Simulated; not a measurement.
# OsI: what a guessed cell relaxes into, part 4 of 4

Aim: relax a trial structure of OsI and see where it ends.

DFT PBE, scalar-relativistic, plane waves, PAW. Earlier steps stand in the parts before.

### 5 Final relaxation

The end of the coarse run is made exact in the group found at a tolerance of 0.06 Å and reduced to its primitive cell.

File input.yaml:

```yaml
crystal:
  lattice:
    - [3.3908632475, 0.0, 0.0]
    - [0.0, 3.3908632475, 0.0]
    - [0.0, 0.0, 3.3908632475]
  atoms:
    - { symbol: Os, position: [0.5, 0.5, 0.5], spin: 0.79 }
    - { symbol: I, position: [0.0, 0.0, 0.0] }
basis:
  ecutwfc: 420
kpoints:
  mp_grid: { grid: [16, 16, 16] }
hamiltonian:
  xc: pbe
scf:
  occupations: { method: gaussian, width: 0.1 }
output:
  forces: true
  stress: true
  eigenvalues: true
  populations: true
magnetization:
  spin_polarized: true
relax:
  adjacent_minimum: "off"
  f_tol: 0.01
  max_steps: 80
  cell: { stress_tol: 0.05 }
```

Started as:

```
dft run input.yaml --threads 1 --pin off --max-ram 2048MiB --backend cpu --events-out ev --progress --plain --runs-dir out
```

Standard output:

```text
Warning: RAYON_NUM_THREADS=1 ignored (pool sized by the plan → 1); use --threads N
Engine: dft, aarch64-unknown-linux-gnu
Pseudopotentials: kind: paw
Pseudopotential: Os, paw, valence charge 16, recommended cutoff 420 eV (normal), Os.paw
Pseudopotential: I, paw, valence charge 17, recommended cutoff 420 eV (normal), I.paw
Functional definition: PBE
  parameter kappa = 0.804
  parameter beta = 0.06672455060314922
  exchange = pbe_x(kappa = kappa, mu = beta*pi^2/3)
  correlation = pbe_c(beta = beta)
Crystal: 2 atoms, lattice volume = 38.988 Å³
Basis set: ecut = 420 eV, 751 PW (Γ), exchange–correlation on 48×48×48 points (8 copies of the dense FFT grid, shifted against one another)
Bands: 21, of which v1, the nominal top of the filled ones, is band 17 counted from 1 (16 counted from 0)
Symmetry: 48 space group operations
Space group: Pm-3m (ITA 221), of the structure as read, at distance tolerance 3.4e-5 Å
Magnetic group: BNS 221.92 (UNI 1594), of the structure as read, at distance tolerance 3.4e-5 Å
k-points: 165 of 4096
Non-local potential: Os, projectors of the file, l = 0: 3, l = 1: 2, l = 2: 2, l = 3: 1
Non-local potential: I, projectors of the file, l = 0: 2, l = 1: 2, l = 2: 2, l = 3: 2
PAW form: soft (Blöchl's): semilocal exchange-correlation on the pseudo side does not see the compensation charge
PAW one-centre angular grid: Os, 590 points (default); XC on 64 Gauss nodes
PAW one-centre angular grid: I, 590 points (default); XC on 64 Gauss nodes
Initial density: superposition of atomic densities (chi_scale 0.1, normalization cell)
Starting moments: Σ|m| = 0.79 μB on 1 of 2 sites
Initial wavefunctions: pseudopotential atomic-orbital guess
Functional: x = pbe(κ = 0.804, μ = 0.2195149727645171), c = pbe(β = 0.06672455060314922)
SCF iter   1: F=—  HF=-18893.169516 eV  |F-HF|=—  |Δ(HF+E_count)|=         —  Δρ=2.02e-2 (↑1.77e-2 ↓2.02e-2)  dr2=1.05e0  dr2_m=1.90e-2  M=0.650 μB ∫|m|=0.664 μB  β_m=0.30  ethr=3.10e-3  ⟨swp⟩=5.9  Hψ=31749  notcnv=0
Mixer restart at iter 1: flushing history
preconditioner: auto → Kerker (q_TF=auto, 2.654 Å⁻¹)  [metal: Δε(μ)=0.003 eV  Ē_g=8.651 eV  σ=0.100 eV  W_gap=0.02  n_scr=18 (ndim 8)  ℏωp=23.0 eV  f_vac=0.000  D(μ)=1.91/eV (n_scr^D=18)]
spin=Collinear: Kerker preconditioning applied to the charge; magnetization (m = ρ↑ − ρ↓) channel mixes plain (no charge-response kernel on spin).
SCF iter   2: F=—  HF=-18893.529023 eV  |F-HF|=—  |Δ(HF+E_count)|=   3.60e-1  Δρ=1.66e-2 (↑1.46e-2 ↓1.66e-2)  dr2=7.64e-1  dr2_m=1.08e-2  M=0.642 μB ∫|m|=0.658 μB  β_m=0.45  ethr=3.10e-3  ⟨swp⟩=1.9  Hψ=10198  notcnv=0  defer=47
SCF iter   3: F=—  HF=-18893.785341 eV  |F-HF|=—  |Δ(HF+E_count)|=   2.56e-1  Δρ=3.61e-3 (↑3.41e-3 ↓3.61e-3)  dr2=3.30e-2  dr2_m=1.76e-4  M=0.614 μB ∫|m|=0.636 μB  β_m=0.61  ethr=2.32e-3  ⟨swp⟩=3.1  Hψ=11240  notcnv=0  defer=77
SCF iter   4: F=—  HF=-18893.765977 eV  |F-HF|=—  |Δ(HF+E_count)|=         —  Δρ=3.06e-3 (↑3.06e-3 ↓1.32e-3)  dr2=5.62e-3  dr2_m=7.06e-4  M=0.573 μB ∫|m|=0.596 μB  β_m=0.61  ethr=1.00e-4  ⟨swp⟩=2.1  Hψ=12826  notcnv=0  defer=80
Mixer restart at iter 4: flushing history
SCF iter   5: F=—  HF=-18893.780012 eV  |F-HF|=—  |Δ(HF+E_count)|=   1.40e-2  Δρ=2.19e-3 (↑2.19e-3 ↓7.45e-4)  dr2=3.19e-3  dr2_m=4.01e-4  M=0.559 μB ∫|m|=0.580 μB  β_m=0.79  ethr=1.70e-5  ⟨swp⟩=2.0  Hψ=8210  notcnv=0  defer=80
SCF iter   6: F=—  HF=-18893.783851 eV  |F-HF|=—  |Δ(HF+E_count)|=   3.84e-3  Δρ=3.96e-4 (↑3.74e-4 ↓3.96e-4)  dr2=1.09e-4  dr2_m=1.38e-5  M=0.537 μB ∫|m|=0.556 μB  β_m=0.90  ethr=9.65e-6  ⟨swp⟩=2.1  Hψ=10494  notcnv=0  defer=80
SCF iter   7: F=—  HF=-18893.784357 eV  |F-HF|=—  |Δ(HF+E_count)|=   5.06e-4  Δρ=1.48e-4 (↑1.40e-4 ↓1.48e-4)  dr2=1.13e-6  dr2_m=6.91e-6  M=0.537 μB ∫|m|=0.556 μB  β_m=0.95  ethr=3.30e-7  ⟨swp⟩=2.0  Hψ=12213  notcnv=0  defer=76
SCF iter   8: F=—  HF=-18893.784365 eV  |F-HF|=—  |Δ(HF+E_count)|=   8.53e-6  Δρ=5.52e-5 (↑3.94e-5 ↓5.52e-5)  dr2=5.93e-6  dr2_m=4.08e-8  M=0.534 μB ∫|m|=0.553 μB  β_m=0.96  ethr=3.42e-9  ⟨swp⟩=2.4  Hψ=12629  notcnv=0  defer=76
SCF iter   9: F=—  HF=-18893.784366 eV  |F-HF|=—  |Δ(HF+E_count)|=   1.36e-7  Δρ=9.99e-6 (↑9.99e-6 ↓5.26e-6)  dr2=2.67e-8  dr2_m=1.79e-8  M=0.534 μB ∫|m|=0.552 μB  β_m=0.98  ethr=3.42e-9  ⟨swp⟩=2.4  Hψ=11013  notcnv=0  defer=77
SCF iter  10: F=—  HF=-18893.784366 eV  |F-HF|=—  |Δ(HF+E_count)|=   2.77e-8  Δρ=5.26e-6 (↑5.26e-6 ↓1.90e-6)  dr2=2.03e-8  dr2_m=3.18e-9  M=0.533 μB ∫|m|=0.552 μB  β_m=0.99  ethr=8.09e-11  ⟨swp⟩=2.2  Hψ=9995  notcnv=0  defer=77
SCF iter  11: F=—  HF=-18893.784366 eV  |F-HF|=—  |Δ(HF+E_count)|=  6.69e-10  Δρ=4.25e-7 (↑2.69e-7 ↓4.25e-7)  dr2=1.91e-10  dr2_m=1.62e-11  M=0.533 μB ∫|m|=0.552 μB  β_m=0.99  ethr=6.15e-11  ⟨swp⟩=2.2  Hψ=9104  notcnv=0  defer=77
SCF iter  12: F=-18893.784366 eV  HF=-18893.784366 eV  |F-HF|=7.28e-12  |Δ(HF+E_count)|=  3.64e-11  Δρ=8.92e-8 (↑8.92e-8 ↓4.43e-8)  dr2=1.23e-11  dr2_m=2.42e-13  M=0.533 μB ∫|m|=0.552 μB  ethr=1.00e-12  ⟨swp⟩=3.8  Hψ=25985  notcnv=0
SCF 1 converged in 12 iterations: F = -18893.784366 eV  dr2 = 1.23e-11
relax step   1: F+E_penalty+E_count = -18893.78436563 eV  Δ(F+E_penalty+E_count) = +0.000e0 eV  max|allowed force component| = 2.033e-28 eV/Å  Δτ_max = 0.0000 Å  P = -0.703 GPa  Ω = 38.988 Å³  (12 SCF iters, dr2 threshold 1.00e-7 eV, accepted)
Crystal: 2 atoms, lattice volume = 38.396 Å³
Basis set: ecut = 420 eV, 739 PW (Γ), exchange–correlation on 48×48×48 points (8 copies of the dense FFT grid, shifted against one another)
Initial density: handed on by an earlier stage of this run
Starting moments: Σ|m| = 0.79 μB on 1 of 2 sites; this step starts from the density that it was given
Initial wavefunctions: those handed on with the density
iter 1 solved again at ethr=4.89e-7 eV; its pass at ethr=3.10e-3 eV (dr2=1.61e-4 eV) is discarded
SCF iter   1: F=—  HF=-18893.782783 eV  |F-HF|=—  |Δ(HF+E_count)|=         —  Δρ=7.89e-4 (↑7.89e-4 ↓6.41e-4)  dr2=1.69e-4  dr2_m=1.45e-4  M=0.518 μB ∫|m|=0.535 μB  β_m=0.65  ethr=4.89e-7  ⟨swp⟩=2.3  Hψ=43142  notcnv=0
preconditioner: auto → none  [metal: Δε(μ)=0.002 eV  Ē_g=8.901 eV  σ=0.100 eV  W_gap=0.01  n_scr=6 (ndim 8)  ℏωp=23.2 eV  f_vac=0.000  D(μ)=2.21/eV (n_scr^D=18)]
SCF iter   2: F=—  HF=-18893.782966 eV  |F-HF|=—  |Δ(HF+E_count)|=   1.82e-4  Δρ=3.99e-4 (↑3.46e-4 ↓3.99e-4)  dr2=1.57e-5  dr2_m=4.60e-5  M=0.514 μB ∫|m|=0.531 μB  β_m=0.65  ethr=4.89e-7  ⟨swp⟩=2.0  Hψ=9078  notcnv=0
SCF iter   3: F=—  HF=-18893.783092 eV  |F-HF|=—  |Δ(HF+E_count)|=   1.26e-4  Δρ=1.68e-4 (↑1.33e-4 ↓1.68e-4)  dr2=1.89e-6  dr2_m=7.72e-6  M=0.510 μB ∫|m|=0.527 μB  β_m=0.76  ethr=4.75e-8  ⟨swp⟩=2.3  Hψ=12514  notcnv=0
SCF iter   4: F=—  HF=-18893.783131 eV  |F-HF|=—  |Δ(HF+E_count)|=   3.94e-5  Δρ=5.62e-5 (↑2.01e-5 ↓5.62e-5)  dr2=7.93e-7  dr2_m=4.09e-7  M=0.508 μB ∫|m|=0.525 μB  β_m=0.88  ethr=5.74e-9  ⟨swp⟩=2.5  Hψ=12929  notcnv=0
SCF iter   5: F=—  HF=-18893.783137 eV  |F-HF|=—  |Δ(HF+E_count)|=   5.30e-6  Δρ=8.99e-6 (↑8.57e-6 ↓8.99e-6)  dr2=1.23e-7  dr2_m=5.12e-9  M=0.507 μB ∫|m|=0.524 μB  β_m=0.79  ethr=2.40e-9  ⟨swp⟩=2.6  Hψ=12084  notcnv=0
SCF iter   6: F=—  HF=-18893.783137 eV  |F-HF|=—  |Δ(HF+E_count)|=   6.65e-8  Δρ=6.00e-6 (↑4.31e-6 ↓6.00e-6)  dr2=6.81e-8  dr2_m=1.23e-9  M=0.507 μB ∫|m|=0.524 μB  β_m=0.64  ethr=3.73e-10  ⟨swp⟩=2.1  Hψ=11425  notcnv=0
SCF iter   7: F=-18893.783137 eV  HF=-18893.783137 eV  |F-HF|=1.12e-7  |Δ(HF+E_count)|=   8.63e-8  Δρ=7.24e-6 (↑7.24e-6 ↓5.78e-6)  dr2=1.24e-7  dr2_m=3.33e-10  M=0.507 μB ∫|m|=0.524 μB  ethr=2.06e-10  ⟨swp⟩=3.3  Hψ=25154  notcnv=0
SCF 2 converged in 7 iterations: F = -18893.783137 eV  dr2 = 1.24e-7
relax step   2: F+E_penalty+E_count = -18893.78313656 eV  Δ(F+E_penalty+E_count) = +1.229e-3 eV  max|allowed force component| = 8.382e-30 eV/Å  Δτ_max = 0.0000 Å  P = +1.488 GPa  Ω = 38.396 Å³  energy of the carried Pulay correction = +1.543e-4 eV  (7 SCF iters, dr2 threshold 2.00e-7 eV, rejected (line search))
Crystal: 2 atoms, lattice volume = 38.796 Å³
iter 1 solved again at ethr=1.78e-7 eV; its pass at ethr=3.10e-3 eV (dr2=5.88e-5 eV) is discarded
SCF iter   1: F=—  HF=-18893.784687 eV  |F-HF|=—  |Δ(HF+E_count)|=         —  Δρ=5.37e-4 (↑5.37e-4 ↓4.36e-4)  dr2=7.90e-5  dr2_m=6.76e-5  M=0.518 μB ∫|m|=0.535 μB  β_m=0.65  ethr=1.78e-7  ⟨swp⟩=3.2  Hψ=42807  notcnv=0
preconditioner: auto → none  [metal: Δε(μ)=0.003 eV  Ē_g=8.837 eV  σ=0.100 eV  W_gap=0.02  n_scr=6 (ndim 8)  ℏωp=23.1 eV  f_vac=0.000  D(μ)=2.23/eV (n_scr^D=26)]
SCF iter   2: F=—  HF=-18893.784770 eV  |F-HF|=—  |Δ(HF+E_count)|=   8.33e-5  Δρ=2.79e-4 (↑2.42e-4 ↓2.79e-4)  dr2=7.44e-6  dr2_m=2.28e-5  M=0.521 μB ∫|m|=0.538 μB  β_m=0.65  ethr=1.78e-7  ⟨swp⟩=2.0  Hψ=9273  notcnv=0
SCF iter   3: F=—  HF=-18893.784828 eV  |F-HF|=—  |Δ(HF+E_count)|=   5.80e-5  Δρ=1.19e-4 (↑9.87e-5 ↓1.19e-4)  dr2=8.40e-7  dr2_m=4.05e-6  M=0.523 μB ∫|m|=0.541 μB  β_m=0.76  ethr=2.25e-8  ⟨swp⟩=2.2  Hψ=12544  notcnv=0
SCF iter   4: F=—  HF=-18893.784846 eV  |F-HF|=—  |Δ(HF+E_count)|=   1.78e-5  Δρ=3.85e-5 (↑1.24e-5 ↓3.85e-5)  dr2=4.81e-7  dr2_m=1.71e-7  M=0.525 μB ∫|m|=0.542 μB  β_m=0.86  ethr=2.55e-9  ⟨swp⟩=2.5  Hψ=12921  notcnv=0
SCF iter   5: F=—  HF=-18893.784848 eV  |F-HF|=—  |Δ(HF+E_count)|=   2.45e-6  Δρ=7.87e-6 (↑6.76e-6 ↓7.87e-6)  dr2=1.07e-7  dr2_m=2.17e-9  M=0.525 μB ∫|m|=0.543 μB  β_m=0.76  ethr=1.46e-9  ⟨swp⟩=2.5  Hψ=11800  notcnv=0
SCF iter   6: F=—  HF=-18893.784848 eV  |F-HF|=—  |Δ(HF+E_count)|=   7.04e-8  Δρ=4.64e-6 (↑3.37e-6 ↓4.64e-6)  dr2=4.14e-8  dr2_m=7.06e-10  M=0.525 μB ∫|m|=0.543 μB  β_m=0.65  ethr=3.24e-10  ⟨swp⟩=2.1  Hψ=10495  notcnv=0
SCF iter   7: F=—  HF=-18893.784848 eV  |F-HF|=—  |Δ(HF+E_count)|=   4.75e-8  Δρ=2.16e-6 (↑1.66e-6 ↓2.16e-6)  dr2=9.87e-9  dr2_m=1.20e-10  M=0.525 μB ∫|m|=0.543 μB  β_m=0.83  ethr=1.26e-10  ⟨swp⟩=2.0  Hψ=8742  notcnv=0
SCF iter   8: F=—  HF=-18893.784848 eV  |F-HF|=—  |Δ(HF+E_count)|=   1.90e-8  Δρ=7.05e-7 (↑7.05e-7 ↓4.82e-7)  dr2=9.71e-10  dr2_m=6.78e-12  M=0.525 μB ∫|m|=0.543 μB  β_m=0.91  ethr=2.99e-11  ⟨swp⟩=2.1  Hψ=9471  notcnv=0
SCF iter   9: F=—  HF=-18893.784848 eV  |F-HF|=—  |Δ(HF+E_count)|=   2.83e-9  Δρ=2.26e-7 (↑2.26e-7 ↓6.58e-8)  dr2=3.07e-11  dr2_m=6.02e-12  M=0.525 μB ∫|m|=0.543 μB  β_m=0.96  ethr=2.94e-12  ⟨swp⟩=2.2  Hψ=10267  notcnv=0
SCF iter  10: F=—  HF=-18893.784848 eV  |F-HF|=—  |Δ(HF+E_count)|=  3.64e-11  Δρ=3.60e-8 (↑1.32e-8 ↓3.60e-8)  dr2=1.74e-12  dr2_m=6.08e-14  M=0.525 μB ∫|m|=0.543 μB  β_m=0.98  ethr=1.00e-12  ⟨swp⟩=1.5  Hψ=7476  notcnv=0
SCF iter  11: F=-18893.784848 eV  HF=-18893.784848 eV  |F-HF|=3.64e-12  |Δ(HF+E_count)|=  7.28e-12  Δρ=1.29e-8 (↑1.29e-8 ↓7.67e-9)  dr2=3.15e-13  dr2_m=2.77e-15  M=0.525 μB ∫|m|=0.543 μB  ethr=1.00e-12  ⟨swp⟩=5.2  Hψ=30053  notcnv=0
SCF 3 converged in 11 iterations: F = -18893.784848 eV  dr2 = 3.15e-13
relax step   3: F+E_penalty+E_count = -18893.78484828 eV  Δ(F+E_penalty+E_count) = -4.826e-4 eV  max|allowed force component| = 9.006e-30 eV/Å  Δτ_max = 0.0000 Å  P = -0.017 GPa  Ω = 38.796 Å³  energy of the carried Pulay correction = +4.975e-5 eV  (11 SCF iters, accepted)
Initial wavefunctions: pseudopotential atomic-orbital guess (no wavefunctions were taken with the density)
iter 1 solved again at ethr=1.20e-8 eV; its pass at ethr=3.10e-3 eV (dr2=3.98e-6 eV) is discarded
SCF iter   1: F=—  HF=-18893.784793 eV  |F-HF|=—  |Δ(HF+E_count)|=         —  Δρ=4.38e-6 (↑4.38e-6 ↓4.25e-6)  dr2=6.61e-9  dr2_m=6.97e-11  M=0.525 μB ∫|m|=0.543 μB  β_m=0.65  ethr=1.20e-8  ⟨swp⟩=3.9  Hψ=55811  notcnv=0
preconditioner: auto → none  [metal: Δε(μ)=0.000 eV  Ē_g=8.834 eV  σ=0.100 eV  W_gap=0.00  n_scr=6 (ndim 8)  ℏωp=23.1 eV  f_vac=0.000  D(μ)=2.20/eV (n_scr^D=18)]
SCF iter   2: F=—  HF=-18893.784796 eV  |F-HF|=—  |Δ(HF+E_count)|=   2.53e-6  Δρ=1.77e-6 (↑1.77e-6 ↓1.59e-6)  dr2=2.88e-9  dr2_m=2.94e-11  M=0.525 μB ∫|m|=0.543 μB  β_m=0.44  ethr=2.00e-11  ⟨swp⟩=2.0  Hψ=12561  notcnv=0
SCF iter   3: F=—  HF=-18893.784796 eV  |F-HF|=—  |Δ(HF+E_count)|=  9.20e-10  Δρ=1.09e-6 (↑1.09e-6 ↓1.03e-6)  dr2=2.34e-10  dr2_m=1.40e-11  M=0.525 μB ∫|m|=0.543 μB  β_m=0.54  ethr=8.73e-12  ⟨swp⟩=2.0  Hψ=9017  notcnv=0
SCF iter   4: F=—  HF=-18893.784796 eV  |F-HF|=—  |Δ(HF+E_count)|=  6.22e-10  Δρ=3.67e-7 (↑3.67e-7 ↓2.20e-7)  dr2=6.09e-11  dr2_m=8.94e-12  M=0.525 μB ∫|m|=0.543 μB  β_m=0.62  ethr=1.00e-12  ⟨swp⟩=2.1  Hψ=12276  notcnv=0
SCF iter   5: F=—  HF=-18893.784796 eV  |F-HF|=—  |Δ(HF+E_count)|=  1.67e-10  Δρ=1.59e-7 (↑1.59e-7 ↓7.17e-8)  dr2=7.41e-12  dr2_m=4.29e-12  M=0.525 μB ∫|m|=0.543 μB  β_m=0.75  ethr=1.00e-12  ⟨swp⟩=2.0  Hψ=8050  notcnv=0
SCF iter   6: F=—  HF=-18893.784796 eV  |F-HF|=—  |Δ(HF+E_count)|=  4.73e-11  Δρ=1.10e-7 (↑1.10e-7 ↓4.21e-8)  dr2=3.43e-12  dr2_m=1.92e-12  M=0.525 μB ∫|m|=0.543 μB  β_m=0.88  ethr=1.00e-12  ⟨swp⟩=1.0  Hψ=6936  notcnv=0
SCF iter   7: F=-18893.784796 eV  HF=-18893.784796 eV  |F-HF|=3.64e-12  |Δ(HF+E_count)|=  7.28e-12  Δρ=5.92e-8 (↑5.92e-8 ↓4.73e-8)  dr2=8.56e-12  dr2_m=2.40e-14  M=0.525 μB ∫|m|=0.543 μB  ethr=1.00e-12  ⟨swp⟩=5.6  Hψ=33634  notcnv=0
SCF 4 converged in 7 iterations: F = -18893.784796 eV  dr2 = 8.56e-12
relax step   4: F+E_penalty+E_count = -18893.78479571 eV  Δ(F+E_penalty+E_count) = +5.257e-5 eV  max|allowed force component| = 4.865e-30 eV/Å  Δτ_max = 0.0000 Å  P = -0.016 GPa  Ω = 38.796 Å³  stress off target by 1.56e-2 GPa  SCF on the basis re-selected at this cell (its energy is not comparable with the rows above)  (7 SCF iters)
basis re-selected at this cell: Δ(F+E_penalty+E_count) = +5.257e-5 eV, ΔP = +0.001 GPa vs the last step (what re-selecting the basis moved, of the pressure what is left beyond the Pulay correction that the steps carried, after the strain that the cell walked since its last selection, with what the two solves' SCF thresholds leave and, on support functions, any second-order correction that the steps lacked; it is no measure of the basis error at this ecutwfc). This SCF's stress stands 1.56e-2 GPa from its target on what of the cell is left free (relax.cell.stress_tol is 5.00e-2 GPa) and its largest allowed force component is 4.86e-30 eV/Å (relax.f_tol is 1.00e-2 eV/Å): within both
SCF converged after 7 iterations
Magnetization: 0.5252 μB (16.7626 up, 16.2374 down)
Absolute magnetization: 0.5431 μB (∫|ρ↑−ρ↓|, with the PAW one-centre terms)
Spin contamination: 0.0043 ħ² per cell (⟨S²⟩ above its minimum at these occupations)
Per-site moments (μB) at R_I (Å): [(0.4935355654007493, 1.209347397723587), (0.013541290493640886, 1.209347397723587)]
Free energy (F): -18893.784796 eV
Harris-Foulkes:  -18893.784796 eV  (|F-HF|=3.64e-12)
Internal energy: -18893.773803 eV  (E = F + TS)
E sigma→0 (E₀):  -18893.779299 eV
Entropy (-TS):   -0.010993 eV (-5.496 meV/atom)
Fermi energy:    18.980547 eV
--- Per-component energies (eV) ---
  E_band       = -370.578942
  E_kinetic    = 759.188896
  E_local      = -2240.283994  (includes V_loc(G=0)·N_el)
  E_nonlocal   = -95.400177
  E_hartree    = 1120.994579
  E_xc         = -395.903633
  E_vxc        = -414.108610  (∫ρ·V_xc dr)
  E_paw        = -13825.830590  (= ΣΔE_a)
  E_vpaw       = -621.964062  (= ΣTr[D̂ρ^β])
  E_aug_tail   = -0.000099  (compensation charges beyond the density's cutoff)
  E_ewald      = -4216.538785
  E_smearing   = -0.010993  (= −TS)
  E_closure    = 0.000000  (closes the sum)
  Σ components = -18893.784796   (vs F -18893.784796, Δ=0.00e0)
--- Forces (eV/Å), atoms counted from 1 ---
  atom   1  Os     0.00000000     0.00000000     0.00000000
  atom   2  I      0.00000000    -0.00000000     0.00000000
  max |Σ_I F_I| component: 1.13e-29 eV/Å
--- Stress (GPa, compression-positive) ---
       -0.015616       0.000000      -0.000000
        0.000000      -0.015616      -0.000000
       -0.000000      -0.000000      -0.015616
  P = ⅓ Tr σ = -0.0156 GPa (-0.156 kbar)
--- Band table (eV; the first three rows and the last of 330) ---
  k-point 0 ↑: bands = ["-66.8834", "-28.5217", "-28.5217", "-28.4941", "-28.4941", "-28.4941", "-26.3907", "-26.3907", "-26.3907", "1.9399", "14.9556", "14.9556", "15.7376", "15.7376", "15.7376", "17.8837", "17.8837", "17.8837", "18.6880", "25.9135", "25.9135"]
  k-point 1 ↑: bands = ["-66.8833", "-28.5217", "-28.5212", "-28.4944", "-28.4944", "-28.4941", "-26.3928", "-26.3904", "-26.3904", "1.9812", "14.5384", "14.9756", "15.6486", "15.6486", "15.8273", "17.8885", "18.0112", "18.0112", "19.0553", "25.7699", "26.0513"]
  k-point 2 ↑: bands = ["-66.8832", "-28.5217", "-28.5196", "-28.4951", "-28.4951", "-28.4941", "-26.3986", "-26.3895", "-26.3895", "2.1026", "13.6327", "15.0337", "15.4325", "15.4325", "16.0648", "17.9025", "18.3437", "18.3437", "19.8234", "25.3909", "26.4721"]
  k-point 164 ↓: bands = ["-66.6288", "-28.5018", "-28.5018", "-28.5018", "-28.4955", "-28.4955", "-26.1064", "-26.1064", "-26.1064", "5.4070", "11.1633", "11.1633", "11.1633", "19.5777", "19.5777", "19.7180", "19.7180", "19.7180", "21.2979", "21.2979", "21.2979"]
--- Relaxed structure (3 steps of the walk, 2 accepted, 1 SCFs on fresh bases) ---
  F+E_penalty+E_count = -18893.78479571 eV   max|allowed force component| = 4.865e-30 eV/Å   (the final SCF, on the basis selected at the relaxed cell)
  cell:  # Å, volume = 38.7962 Å³
    - [3.385294766639934, 1.2839532962581572e-34, -6.419766481290786e-35]
    - [1.2839532962581572e-34, 3.385294766639934, 6.419766481290786e-35]
    - [-6.419766481290786e-35, 6.419766481290786e-35, 3.385294766639934]
  atoms:
    - { symbol: Os, position: [0.5, 0.5, 0.5] }
    - { symbol: I, position: [-1.1704190886730496e-97, -4.735238118364094e-47, -5.165714310942649e-47] }
--- Löwdin populations: 2 sites ---
  site symbol       q [e]    m [muB]
     0     Os     16.1139     0.5175
     1      I     16.5070     0.0267
  spilling = 0.011487 (of n_electrons = 33.000000)
```

It took 2.2 min on 1 thread of Arm Neoverse N1, shared host; peak memory 0.53 GiB.

Relaxation path:

| step | E - E(step 1) (eV/cell) | largest force component (eV/Å) | pressure (GPa) | volume (Å³) |
| --- | --- | --- | --- | --- |
| 1 | 0.0000 | 0.0000 | -0.70 | 38.99 |
| 2 | 0.0012 | 0.0000 | 1.49 | 38.40 |
| 3 | -0.0005 | 0.0000 | -0.02 | 38.80 |
| 4 | -0.0004 | 0.0000 | -0.02 | 38.80 |

Step 1 is the start. Step 4 repeats the geometry before it on a plane-wave basis chosen anew for that cell, so its energy need not be comparable with the rows above. Step 2 was tried and not accepted.

|  | before | after | change |
| --- | --- | --- | --- |
| a (Å) | 3.391 | 3.385 | -0.2 % |
| b (Å) | 3.391 | 3.385 | -0.2 % |
| c (Å) | 3.391 | 3.385 | -0.2 % |
| volume (Å³/atom) | 19.49 | 19.40 | -0.5 % |
| shortest distance (Å) | 2.937 | 2.932 | -0.2 % |
| space group (0.01 Å) | Pm-3m | Pm-3m | same |

Forces and stress were held to the start's 48 operations: a distortion of lower symmetry was not tested.

Per atom:

```
atom  moment in the atom's sphere (μB)  Löwdin electrons
 Os1                              0.49             16.11
  I2                              0.01             16.51
```

The Löwdin counts miss 0.38 of the 33 electrons, which the atomic orbitals do not span, so they are no charges.

### 6 Results

This closing draws on all 4 parts. Changes of volume or cell count from the first structure of part 1.

```
                              quantity                                                                      value
symmetry at the end (tolerance 0.05 Å)                                                space group Pm-3m (No. 221)
                     conventional cell  a = 3.385 Å, b = 3.385 Å, c = 3.385 Å, α = 90.00°, β = 90.00°, γ = 90.00°
                                volume                                                              19.40 Å³/atom
              energy over the elements                                                              +1.84 eV/atom
                       gap on the mesh                                                               none (metal)
                          total moment                                                               0.53 μB/cell
```

In words: The space group Pm-3m (No. 221) is kept, and the volume per atom shrinks by 31.5 % from the first guess. The formation energy is positive, so the separate elements lie lower. No finished test with a distortion of lower symmetry is shown, so the end may be a saddle point. Spin-orbit coupling is left out for I, Os. Other magnetic orders were not searched.
